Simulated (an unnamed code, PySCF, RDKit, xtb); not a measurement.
**Isomers of C6H5ClS, a sample narrowed down**

A sample of isomers of C6H5ClS is drawn. Aim: find which of them has the lowest free energy at 298.15 K, then its properties. The sample is small against all isomers, and the most stable one of this formula need not be in it.

The funnel: GFN2-xTB relaxations, single points with a density functional, relaxations at B3LYP-D3(BJ)/def2-SVP, harmonic vibrations (at GFN2-xTB), and a last energy at a higher level. All values are calculated.

### Step 1. Possible bonding patterns

Isomers were taken from a list of plausible structures; this is a sample, not all of them. That gives 5 candidates.

```
label          SMILES     spin
 c222  C=Cc1cc(Cl)cs1  singlet
 c397    C=Cc1cscc1Cl  singlet
 c488    C=Cc1sccc1Cl  singlet
 c535  C=Cc1ccc(Cl)s1  singlet
 c544  C=Cc1csc(Cl)c1  singlet
```

Candidates are built by distance geometry, with a force field where one applies, in up to four conformers (letters a to d).

### Step 2. Search with GFN2-xTB

All 10 starts are relaxed the same way. One of them, c222b (taken from a list of positional isomers, embedded by distance geometry and MMFF94), in full:

The input, start.xyz:

```xyz
13
c222b
C      1.678485     0.963075    -2.688499
C      1.879811    -0.232035    -2.065832
C      0.946906    -0.788447    -1.099493
C      1.092778    -2.017704    -0.445601
C      0.013498    -2.297681     0.424695
C     -0.978547    -1.300589     0.390562
Cl    -0.079251    -3.708366     1.396683
S     -0.551145    -0.018423    -0.659577
H      0.818707     1.574333    -2.562618
H      2.450819     1.291805    -3.364177
H      2.753395    -0.734262    -2.291928
H      2.008165    -2.649308    -0.553903
H     -1.870119    -1.276518     0.957852
```

Command:

```
$ xtb start.xyz --gfn 2 --opt
```

Output, shortened:

```text
* xtb version 6.7.1
[...]
          :  # basis functions                  49          :
[...]
          :  # electrons                        42          :
[...]
          :  Hamiltonian                  GFN2-xTB          :
[...]
          :  net charge                          0          :
          :  unpaired electrons                  0          :
[...]
   *** convergence criteria satisfied after 15 iterations ***
[...]
   *** GEOMETRY OPTIMIZATION CONVERGED AFTER 6 ITERATIONS ***
[...]
   *** convergence criteria satisfied after 3 iterations ***
[...]
         ::                     SUMMARY                     ::
         :::::::::::::::::::::::::::::::::::::::::::::::::::::
         :: total energy             -23.151145207898 Eh    ::
         :: gradient norm              0.000987652782 Eh/a0 ::
         :: HOMO-LUMO gap              2.962100027375 eV    ::
         ::.................................................::
         :: SCC energy               -23.460182603439 Eh    ::
         :: -> isotropic ES            0.005241310384 Eh    ::
         :: -> anisotropic ES         -0.001645936128 Eh    ::
         :: -> anisotropic XC          0.011286930527 Eh    ::
         :: -> dispersion             -0.012357999446 Eh    ::
         :: repulsion energy           0.309037395542 Eh    ::
         :: add. restraining           0.000000000000 Eh    ::
         :: total charge              -0.000000000000 e     ::
         :::::::::::::::::::::::::::::::::::::::::::::::::::::
[...]
        21        2.0000           -0.3862483             -10.5104 (HOMO)
        22                         -0.2773931              -7.5483 (LUMO)
[...]
     #   Z          covCN         q      C6AA      α(0)
     1   6          2.840    -0.084    30.097     8.991
     2   6          2.915    -0.029    28.724     8.789
     3   6          2.994     0.026    27.416     8.589
     4   6          3.126    -0.062    29.348     8.871
     5   6          3.092     0.087    25.963     8.352
     6   6          2.962    -0.038    28.952     8.826
     7  17          0.942    -0.176   104.669    15.652
     8  16          2.339     0.002   140.991    19.985
     9   1          0.926     0.054     2.268     2.355
    10   1          0.926     0.050     2.320     2.382
    11   1          0.925     0.049     2.331     2.387
    12   1          0.926     0.058     2.217     2.328
    13   1          0.927     0.064     2.157     2.296
[...]
     #   Z sym  total        # sym  WBO       # sym  WBO       # sym  WBO
 ---------------------------------------------------------------------------
     1   6      3.990 --     2      1.872    10      0.977     9      0.971
     2   6      3.991 --     1      1.872     3      1.132    11      0.957
     3   6      3.954 --     4      1.531     8      1.136     2      1.132
     4   6      3.983 --     3      1.531     5      1.265    12      0.963
     5   6      3.910 --     6      1.560     4      1.265     7      0.969
     6   6      3.949 --     5      1.560     8      1.196    13      0.968
     7  17      1.108 --     5      0.969
     8  16      2.628 --     6      1.196     3      1.136
     9   1      0.997 --     1      0.971
    10   1      0.997 --     1      0.977
    11   1      0.997 --     2      0.957
    12   1      0.997 --     4      0.963
    13   1      0.996 --     6      0.968
[...]
molecular dipole:
                 x           y           z       tot (Debye)
 q only:        0.199       0.768      -0.616
   full:        0.259       0.270      -0.333       1.273
molecular quadrupole (traceless):
[...]
          | TOTAL ENERGY              -23.151145207898 Eh   |
          | GRADIENT NORM               0.000987652782 Eh/α |
          | HOMO-LUMO GAP               2.962100027375 eV   |
           -------------------------------------------------
[...]
```

### Step 3. The minima found

10 of the 10 relaxations converged. 10 distinct structures remain:

| label | start | SMILES after | spin | energy (kcal/mol) |
| --- | --- | --- | --- | --- |
| c488a | drawn | C=Cc1sccc1Cl | singlet | 0.0 |
| c222b | drawn | C=Cc1cc(Cl)cs1 | singlet | 0.2 |
| c222a | drawn | C=Cc1cc(Cl)cs1 | singlet | 1.0 |
| c488b | drawn | C=Cc1sccc1Cl | singlet | 1.7 |
| c397a | drawn | C=Cc1cscc1Cl | singlet | 1.8 |
| c535b | drawn | C=Cc1ccc(Cl)s1 | singlet | 2.6 |
| c397b | drawn | C=Cc1cscc1Cl | singlet | 3.0 |
| c535a | drawn | C=Cc1ccc(Cl)s1 | singlet | 3.4 |
| c544a | drawn | C=Cc1csc(Cl)c1 | singlet | 4.2 |
| c544b | drawn | C=Cc1csc(Cl)c1 | singlet | 4.5 |

### Step 4. Second filter: single points

A choice of the minima (the low ones first, few conformers of a pattern, up to a cap) and the lowest that fell apart get a single point at r2SCAN-D4/def2-SVP on the tight-binding geometry, and one at HF/STO-3G for comparison. Some singlets are also tried as triplets at the same geometry (label ending in t). The first, c488a:

The input, input.yaml:

```yaml
basis:
  gaussian:
    orbitals: def2-SVP
crystal:
  periodic: [false, false, false]
  atoms:
    - {symbol: C, position_ang: [1.017842, 0.502474, -3.178183]}
    - {symbol: C, position_ang: [1.370541, -0.555234, -2.454125]}
    - {symbol: C, position_ang: [0.871354, -0.851863, -1.139671]}
    - {symbol: C, position_ang: [-0.301779, -0.870918, 1.048649]}
    - {symbol: C, position_ang: [0.533047, -1.931389, 0.909863]}
    - {symbol: C, position_ang: [1.198080, -1.917771, -0.335773]}
    - {symbol: Cl, position_ang: [2.318872, -3.138892, -0.792896]}
    - {symbol: S, position_ang: [-0.289448, 0.156590, -0.326780]}
    - {symbol: H, position_ang: [1.424356, 0.675277, -4.158266]}
    - {symbol: H, position_ang: [0.311124, 1.226761, -2.807436]}
    - {symbol: H, position_ang: [2.082201, -1.274497, -2.836827]}
    - {symbol: H, position_ang: [-0.928535, -0.625702, 1.882334]}
    - {symbol: H, position_ang: [0.678828, -2.695647, 1.650590]}
hamiltonian:
  xc: {name: r2SCAN}
  dispersion: d4
scf:
  lower_state_search: off
output:
  orbitals: {seedname: orbitals}
```

Command:

```
$ dft run input.yaml --threads 2 --pin off --max-ram 5220MiB --events-out events.jsonl --progress --plain --runs-dir runs
```

Output, shortened:

```text
Warning: RAYON_NUM_THREADS=2 ignored (pool sized by the plan → 2); use --threads N
Functional definition: r2SCAN
  name "r2SCAN"
[...]
1638 factors; their error is unknown
[...]
mean field -29643.47706312 eV, -1089.3776889991 hartree, gradient 5.6e-6 eV, S^2 0.000000; 0 other end points of the search recorded, 0 dependent functions left out
reference -29643.47707270 eV, -1089.3776893513 hartree; 37, 37 occupied and 108, 108 virtual orbitals, 1638 factors
Total energy: -29643.59327383 eV, -1089.3819596640 hartree
Checks for a lower state left out: stability, starts, cluster_reference, orbital_swaps, neighbouring_geometries, increment
```

It took 4.2 s on 2 threads of Arm Neoverse V2, shared host; peak memory 0.2 GiB.

Relative energies in kcal/mol, each column from its lowest structure that stays in one piece:

```
 label          SMILES     spin  GFN2-xTB  HF/STO-3G  r2SCAN-D4/def2-SVP
 c488a    C=Cc1sccc1Cl  singlet       0.0        0.0                 0.0
 c222b  C=Cc1cc(Cl)cs1  singlet       0.2        0.1                 1.0
 c222a  C=Cc1cc(Cl)cs1  singlet       1.0        1.2                 2.0
 c488b    C=Cc1sccc1Cl  singlet       1.7        2.5                 2.1
 c535b  C=Cc1ccc(Cl)s1  singlet       2.6        1.8                 2.6
 c397a    C=Cc1cscc1Cl  singlet       1.8        1.5                 2.9
 c397b    C=Cc1cscc1Cl  singlet       3.0        3.7                 3.8
 c535a  C=Cc1ccc(Cl)s1  singlet       3.4        2.8                 4.0
 c544a  C=Cc1csc(Cl)c1  singlet       4.2        2.7                 4.3
 c544b  C=Cc1csc(Cl)c1  singlet       4.5        3.0                 5.7
c488at    C=Cc1sccc1Cl  triplet         –          –                61.3
c222bt  C=Cc1cc(Cl)cs1  triplet         –          –                63.2
```

### Step 5. Third filter: density-functional geometries

5 candidates are relaxed at B3LYP-D3(BJ)/def2-SVP (chosen among the lowest in one piece, one conformer a pattern). The first, c488a:

Edit input.yaml of step 4 so:

```diff
@@ -1,4 +1 @@
-basis:
-  gaussian:
-    orbitals: def2-SVP
 crystal:
@@ -19,8 +16,6 @@
     - {symbol: H, position_ang: [0.678828, -2.695647, 1.650590]}
-hamiltonian:
-  xc: {name: r2SCAN}
-  dispersion: d4
-scf:
-  lower_state_search: off
-output:
-  orbitals: {seedname: orbitals}
+basis:
+  gaussian: {orbitals: def2-SVP}
+hamiltonian: {xc: {name: B3LYP}, dispersion: d3bj}
+scf: {lower_state_search: "off"}
+relax: {f_tol: 0.006}
```

Command:

```
$ dft run input.yaml --threads 2 --pin off --max-ram 5220MiB --events-out events.jsonl --progress --plain --runs-dir runs
```

Output, shortened:

```text
Warning: RAYON_NUM_THREADS=2 ignored (pool sized by the plan → 2); use --threads N
[...]
Functional definition: B3LYP
  name "B3LYP"
[...]
1629 factors; integrals over basis functions are off by at most 2.8e-4 eV
[...]
mean field -29649.39158421 eV, -1089.5950436401 hartree, gradient 2.6e-6 eV, S^2 0.000000; 0 other end points of the search recorded, 0 dependent functions left out
[...]
reference -29649.39184825 eV, -1089.5950533434 hartree; 37, 37 occupied and 108, 108 virtual orbitals, 1629 factors
relax step   1: F+E_penalty+E_count = -29650.17465355 eV  Δ(F+E_penalty+E_count) = +0.000e0 eV  max|allowed force component| = 5.688e-1 eV/Å  Δτ_max = 0.0000 Å  (18 SCF iters, accepted)
[...]
relax step   6: F+E_penalty+E_count = -29650.23713475 eV  Δ(F+E_penalty+E_count) = -4.624e-4 eV  max|allowed force component| = 1.789e-2 eV/Å  Δτ_max = 0.0063 Å  (15 SCF iters, accepted)
[...]
Atom 4 at     0.531286    -1.948227     0.932431 Å, force    -0.002193     0.000766     0.002522 eV/Å
Atom 5 at     1.194402    -1.918895    -0.330075 Å, force    -0.000718     0.000236     0.000902 eV/Å
Atom 6 at     2.327661    -3.148187    -0.804692 Å, force     0.000886    -0.000134    -0.001730 eV/Å
Atom 7 at    -0.306503     0.161434    -0.295978 Å, force     0.002377    -0.002365    -0.000775 eV/Å
Atom 8 at     1.466117     0.656039    -4.210971 Å, force     0.000212    -0.000191    -0.000061 eV/Å
Atom 9 at     0.311050     1.274775    -2.885281 Å, force    -0.000147    -0.000100    -0.000213 eV/Å
Atom 10 at     2.083561    -1.266454    -2.834450 Å, force    -0.000093     0.000574    -0.000153 eV/Å
Atom 11 at    -0.943837    -0.645000     1.940765 Å, force    -0.000283     0.000107     0.000487 eV/Å
Atom 12 at     0.686219    -2.730165     1.674856 Å, force     0.000835    -0.000492    -0.000953 eV/Å
Dipole moment:    -0.146384     0.102277     0.135742 e Å
Checks for a lower state left out: stability, starts, cluster_reference, orbital_swaps, neighbouring_geometries, increment
```

Wall time 33 s (2 threads of Arm Neoverse V2, shared host); peak memory 0.39 GiB.

Energy change by step (eV): 0.0000, -0.0566, -0.0620, -0.0620, -0.0618, -0.0625, -0.0625.

After the run. Bond lengths: C1–C2 1.343 Å, C2–C3 1.451 Å, C4–C5 1.370 Å, C3–C6 1.385 Å, C5–C6 1.426 Å, C6–Cl7 1.738 Å, C3–S8 1.750 Å, C4–S8 1.730 Å, C1–H9 1.092 Å, C1–H10 1.094 Å, C2–H11 1.094 Å, C4–H12 1.089 Å, C5–H13 1.089 Å. Some angles: C1–C2–C3 126.7°, C2–C3–C6 127.5°, C2–C3–S8 123.2°, C6–C3–S8 109.3°, C4–C5–C6 111.7°, C5–C4–S8 112.2°, C3–C6–C5 114.6°, C3–C6–Cl7 123.4°, C5–C6–Cl7 122.0°, C3–S8–C4 92.2°.

### Step 6. After refinement

| label | spin | r2SCAN-D4/def2-SVP (kcal/mol) | B3LYP-D3(BJ)/def2-SVP, relaxed (kcal/mol) | time |
| --- | --- | --- | --- | --- |
| c488a | singlet | 0.0 | 0.0 | 33 s |
| c222b | singlet | 1.0 | 1.0 | 31 s |
| c397a | singlet | 2.9 | 2.5 | 32 s |
| c535b | singlet | 2.6 | 2.6 | 32 s |
| c544a | singlet | 4.3 | 4.1 | 28 s |

c488a: Bond lengths: C1–C2 1.343 Å, C2–C3 1.451 Å, C4–C5 1.370 Å, C3–C6 1.385 Å, C5–C6 1.426 Å, C6–Cl7 1.738 Å, C3–S8 1.750 Å, C4–S8 1.730 Å, C1–H9 1.092 Å, C1–H10 1.094 Å, C2–H11 1.094 Å, C4–H12 1.089 Å, C5–H13 1.089 Å. Some angles: C1–C2–C3 126.7°, C2–C3–C6 127.5°, C2–C3–S8 123.2°, C6–C3–S8 109.3°, C4–C5–C6 111.7°, C5–C4–S8 112.2°, C3–C6–C5 114.6°, C3–C6–Cl7 123.4°, C5–C6–Cl7 122.0°, C3–S8–C4 92.2°.

c222b: Bond lengths: C1–C2 1.342 Å, C2–C3 1.454 Å, C3–C4 1.380 Å, C4–C5 1.426 Å, C5–C6 1.372 Å, C5–Cl7 1.737 Å, C3–S8 1.750 Å, C6–S8 1.730 Å, C1–H9 1.094 Å, C1–H10 1.092 Å, C2–H11 1.096 Å, C4–H12 1.090 Å, C6–H13 1.088 Å. Some angles: C1–C2–C3 126.8°, C2–C3–C4 126.6°, C2–C3–S8 122.8°, C4–C3–S8 110.6°, C3–C4–C5 112.6°, C4–C5–C6 113.6°, C4–C5–Cl7 122.8°, C6–C5–Cl7 123.6°, C5–C6–S8 111.0°, C3–S8–C6 92.1°.

c397a: Bond lengths: C1–C2 1.341 Å, C2–C3 1.465 Å, C3–C4 1.381 Å, C3–C6 1.444 Å, C5–C6 1.370 Å, C6–Cl7 1.739 Å, C4–S8 1.723 Å, C5–S8 1.728 Å, C1–H9 1.092 Å, C1–H10 1.094 Å, C2–H11 1.094 Å, C4–H12 1.088 Å, C5–H13 1.087 Å. Some angles: C1–C2–C3 126.6°, C2–C3–C4 126.7°, C2–C3–C6 123.5°, C4–C3–C6 109.9°, C3–C4–S8 113.1°, C3–C6–C5 114.4°, C3–C6–Cl7 123.0°, C5–C6–Cl7 122.5°, C6–C5–S8 110.7°, C4–S8–C5 91.9°.

c535b: Bond lengths: C1–C2 1.343 Å, C2–C3 1.452 Å, C3–C4 1.381 Å, C4–C5 1.424 Å, C5–C6 1.372 Å, C6–Cl7 1.723 Å, C3–S8 1.753 Å, C6–S8 1.741 Å, C1–H9 1.092 Å, C1–H10 1.094 Å, C2–H11 1.096 Å, C4–H12 1.091 Å, C5–H13 1.089 Å. Some angles: C1–C2–C3 127.2°, C2–C3–C4 126.9°, C2–C3–S8 122.6°, C4–C3–S8 110.5°, C3–C4–C5 114.1°, C4–C5–C6 111.7°, C5–C6–Cl7 127.1°, C5–C6–S8 112.6°, Cl7–C6–S8 120.3°, C3–S8–C6 91.1°.

### Step 7. Harmonic analysis of the finalists

The lowest few go on as finalists. In this search the thermal terms come from GFN2-xTB at its own nearest minimum. The first, c488a:

The input, start.xyz:

```xyz
13
c488a
C      1.027628     0.518847    -3.220566
C      1.361760    -0.534952    -2.458467
C      0.859824    -0.839855    -1.131467
C     -0.312683    -0.880171     1.085373
C      0.531286    -1.948227     0.932431
C      1.194402    -1.918895    -0.330075
Cl     2.327661    -3.148187    -0.804692
S     -0.306503     0.161434    -0.295978
H      1.466117     0.656039    -4.210971
H      0.311050     1.274775    -2.885281
H      2.083561    -1.266454    -2.834450
H     -0.943837    -0.645000     1.940765
H      0.686219    -2.730165     1.674856
```

Command:

```
$ xtb start.xyz --gfn 2 --ohess tight
```

Output, shortened:

```text
* xtb version 6.7.1
[...]
          :  # basis functions                  49          :
[...]
          :  # electrons                        42          :
[...]
          :  Hamiltonian                  GFN2-xTB          :
[...]
          :  net charge                          0          :
          :  unpaired electrons                  0          :
[...]
   *** convergence criteria satisfied after 15 iterations ***
[...]
   *** GEOMETRY OPTIMIZATION CONVERGED AFTER 8 ITERATIONS ***
[...]
   *** convergence criteria satisfied after 3 iterations ***
[...]
         ::                     SUMMARY                     ::
         :::::::::::::::::::::::::::::::::::::::::::::::::::::
         :: total energy             -23.151441062290 Eh    ::
         :: gradient norm              0.000045019807 Eh/a0 ::
         :: HOMO-LUMO gap              2.946787793510 eV    ::
         ::.................................................::
         :: SCC energy               -23.460433684504 Eh    ::
         :: -> isotropic ES            0.004814195386 Eh    ::
         :: -> anisotropic ES         -0.001217688421 Eh    ::
         :: -> anisotropic XC          0.011316975238 Eh    ::
         :: -> dispersion             -0.012764284777 Eh    ::
         :: repulsion energy           0.308992622214 Eh    ::
         :: add. restraining           0.000000000000 Eh    ::
         :: total charge               0.000000000000 e     ::
         :::::::::::::::::::::::::::::::::::::::::::::::::::::
[...]
        21        2.0000           -0.3840486             -10.4505 (HOMO)
        22                         -0.2757562              -7.5037 (LUMO)
[...]
molecular dipole:
                 x           y           z       tot (Debye)
 q only:       -0.486       0.584       0.129
   full:       -0.197       0.132       0.190       0.773
molecular quadrupole (traceless):
[...]
          | TOTAL ENERGY              -23.151441062311 Eh   |
          | TOTAL ENTHALPY            -23.054999317283 Eh   |
          | TOTAL FREE ENERGY         -23.096894400179 Eh   |
          | GRADIENT NORM               0.000045379130 Eh/α |
[...]
```

### Step 8. Thermal terms of the finalists

As xtb prints them, at 298.15 K, with its own treatment of low modes:

```csv
label,SMILES,spin,lowest mode (cm⁻¹),zero-point (kcal/mol),G − E (kcal/mol)
c488a,C=Cc1sccc1Cl,singlet,95,55.0,34.2
c222b,C=Cc1cc(Cl)cs1,singlet,78,55.0,34.2
c397a,C=Cc1cscc1Cl,singlet,54,55.0,34.1
c535b,C=Cc1ccc(Cl)s1,singlet,83,55.0,34.2
c544a,C=Cc1csc(Cl)c1,singlet,71,55.0,34.1
```

### Step 9. Last filter: a higher level

Each finalist gets a single point at CCSD(T)/def2-SVP + MP2/def2-TZVPP - MP2/def2-SVP.

c488a, CCSD(T)/def2-SVP:

The input, input.yaml:

```yaml
crystal:
  periodic: [false, false, false]
  atoms:
    - symbol: C
      position_ang: [1.027628, 0.518847, -3.220566]
    - symbol: C
      position_ang: [1.361760, -0.534952, -2.458467]
    - symbol: C
      position_ang: [0.859824, -0.839855, -1.131467]
    - symbol: C
      position_ang: [-0.312683, -0.880171, 1.085373]
    - symbol: C
      position_ang: [0.531286, -1.948227, 0.932431]
    - symbol: C
      position_ang: [1.194402, -1.918895, -0.330075]
    - symbol: Cl
      position_ang: [2.327661, -3.148187, -0.804692]
    - symbol: S
      position_ang: [-0.306503, 0.161434, -0.295978]
    - symbol: H
      position_ang: [1.466117, 0.656039, -4.210971]
    - symbol: H
      position_ang: [0.311050, 1.274775, -2.885281]
    - symbol: H
      position_ang: [2.083561, -1.266454, -2.834450]
    - symbol: H
      position_ang: [-0.943837, -0.645000, 1.940765]
    - symbol: H
      position_ang: [0.686219, -2.730165, 1.674856]
basis:
  gaussian:
    orbitals: def2-SVP
total_charge: 0
correlation:
  method: ccsd_t
  frozen_orbitals: {C: 1, H: 0, Cl: 5, S: 5}
```

Command:

```
$ dft run input.yaml --threads 2 --pin off --max-ram 5220MiB --events-out events.jsonl --progress --plain --runs-dir runs
```

Output, shortened:

```text
Warning: RAYON_NUM_THREADS=2 ignored (pool sized by the plan → 2); use --threads N
Functional definition: HF
  name "HF"
[...]
1456 factors; integrals over basis functions are off by at most 1.4e-3 eV
[...]
mean field -29569.56416738 eV, -1086.6614401808 hartree, gradient 2.2e-6 eV, S^2 0.000000; 0 other end points of the search recorded, 0 dependent functions left out; unrestricted orbitals would lower it
[...]
16 core orbitals not correlated: weight in the atoms' cores, before any rotation towards them, 1.000 or more for the frozen orbitals, at most 0.000 for the correlated occupied ones
reference -29569.56416738 eV, -1086.6614401808 hartree; 21, 21 occupied and 108, 108 virtual orbitals, 1456 factors
second order -28.68250693 eV of doubles, -0.00000000 eV of singles
cycle   1  -29.07149892 eV  change   -3.9e-1 eV  update   1.4e-1
[...]
cycle  10  -30.10829674 eV  change    4.1e-5 eV  update   2.7e-5
perturbative correction -1.30392348 eV, -0.0479183041 hartree
Total energy: -29600.97638760 eV, -1087.8158179819 hartree
```

Run time: 62 s. Hardware: 2 threads of Arm Neoverse V2, shared host; peak memory 1.2 GiB.

[end of part 1 of 2]
